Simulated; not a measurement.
# LiAg3: one candidate structure

Where does LiAg3 go from the start given, A15 type (Pm-3n, No. 223)?

Program: an electronic-structure code. Level of theory: DFT PBE, scalar-relativistic, plane waves, PAW. These are calculated values, not measurements.

### Step 1. The system as given

Symmetry: Pm-3n, No. 223, cubic system. Conventional cell: a = 5.130 Å, b = 5.130 Å, c = 5.130 Å, α = 90.00°, β = 90.00°, γ = 90.00°. Li (site symmetry m-3) is surrounded by 12 Ag at 2.87 Å. Around Ag (site symmetry -4m2) lie 2 Ag at 2.56 Å and 4 Li at 2.87 Å.

Coordinates:

```cif
data_structure
_symmetry_space_group_name_H-M 'P 1'
_symmetry_Int_Tables_number 1
_cell_length_a 5.1298
_cell_length_b 5.1298
_cell_length_c 5.1298
_cell_angle_alpha 90.000
_cell_angle_beta 90.000
_cell_angle_gamma 90.000
_cell_volume 134.99
loop_
_atom_site_label
_atom_site_type_symbol
_atom_site_fract_x
_atom_site_fract_y
_atom_site_fract_z
_atom_site_occupancy
Li1 Li 0.00000 0.00000 0.00000 1
Li2 Li 0.50000 0.50000 0.50000 1
Ag1 Ag 0.00000 0.50000 0.25000 1
Ag2 Ag 0.00000 0.50000 0.75000 1
Ag3 Ag 0.25000 0.00000 0.50000 1
Ag4 Ag 0.75000 0.00000 0.50000 1
Ag5 Ag 0.50000 0.75000 0.00000 1
Ag6 Ag 0.50000 0.25000 0.00000 1
```

### Step 2. Probe: one point at the start

Input file input.yaml:

```yaml
crystal:
  lattice:
    - [5.1298036976, 0.0, 0.0]
    - [0.0, 5.1298036976, 0.0]
    - [0.0, 0.0, 5.1298036976]
  atoms:
    - { symbol: Li, position: [0.0, 0.0, 0.0] }
    - { symbol: Li, position: [0.5, 0.5, 0.5] }
    - { symbol: Ag, position: [0.0, 0.5, 0.25] }
    - { symbol: Ag, position: [0.0, 0.5, 0.75] }
    - { symbol: Ag, position: [0.25, 0.0, 0.5] }
    - { symbol: Ag, position: [0.75, 0.0, 0.5] }
    - { symbol: Ag, position: [0.5, 0.75, 0.0] }
    - { symbol: Ag, position: [0.5, 0.25, 0.0] }
basis:
  ecutwfc: 420
kpoints:
  mp_grid: { grid: [4, 4, 4] }
hamiltonian:
  xc: pbe
scf:
  occupations: { method: gaussian, width: 0.1 }
  lower_state_search: "off"
output:
  forces: true
  stress: true
  eigenvalues: true
```

On the command line:

```sh
$ dft run input.yaml --threads 1 --pin off --max-ram 2560MiB --backend cpu --events-out ev --progress --plain --runs-dir out
```

Standard output (excerpt; [...] marks lines left out):

```text
Warning: RAYON_NUM_THREADS=1 ignored (pool sized by the plan → 1); use --threads N
[...]
Pseudopotentials: kind: paw
Pseudopotential: Li, paw, valence charge 3, recommended cutoff 420 eV (normal), Li.paw
Pseudopotential: Ag, paw, valence charge 19, recommended cutoff 420 eV (normal), Ag.paw
Functional definition: PBE
[...]
Crystal: 8 atoms, lattice volume = 134.990 Å³
Basis set: ecut = 420 eV, 2601 PW (Γ), exchange–correlation on 72×72×72 points (8 copies of the dense FFT grid, shifted against one another)
Bands: 72, of which v1, the nominal top of the filled ones, is band 60 counted from 1 (59 counted from 0)
Symmetry: 48 space group operations
Space group: Pm-3n (ITA 223), of the structure as read, at distance tolerance 5.1e-5 Å
[...]
Entropy (-TS):   -0.011095 eV (-1.387 meV/atom)
Fermi energy:    13.580044 eV
[...]
--- Forces (eV/Å), atoms counted from 1 ---
  atom   1  Li     0.00000000     0.00000000     0.00000000
  atom   2  Li     0.00000000    -0.00000000     0.00000000
  atom   3  Ag    -0.00000000     0.00000000    -0.00000000
  atom   4  Ag     0.00000000     0.00000000    -0.00000000
  atom   5  Ag     0.00000000    -0.00000000     0.00000000
  atom   6  Ag    -0.00000000     0.00000000     0.00000000
  atom   7  Ag     0.00000000     0.00000000     0.00000000
  atom   8  Ag    -0.00000000    -0.00000000     0.00000000
[...]
--- Stress (GPa, compression-positive) ---
        3.999117       0.000000       0.000000
        0.000000       3.999117       0.000000
        0.000000       0.000000       3.999117
  P = ⅓ Tr σ = 3.9991 GPa (39.991 kbar)
--- Band table (eV; the first three rows and the last of 10) ---
[...]
```

Wall time 5.3 s (1 thread of Intel Xeon at 2.70GHz, shared host); peak memory 0.42 GiB.

The probe gives pressure 4.0 GPa, largest force 0.00 eV/Å, gap on this mesh none (metal). By this gap the next run takes a mesh of 8×8×8.

(Part 1 of 3 ends here.)
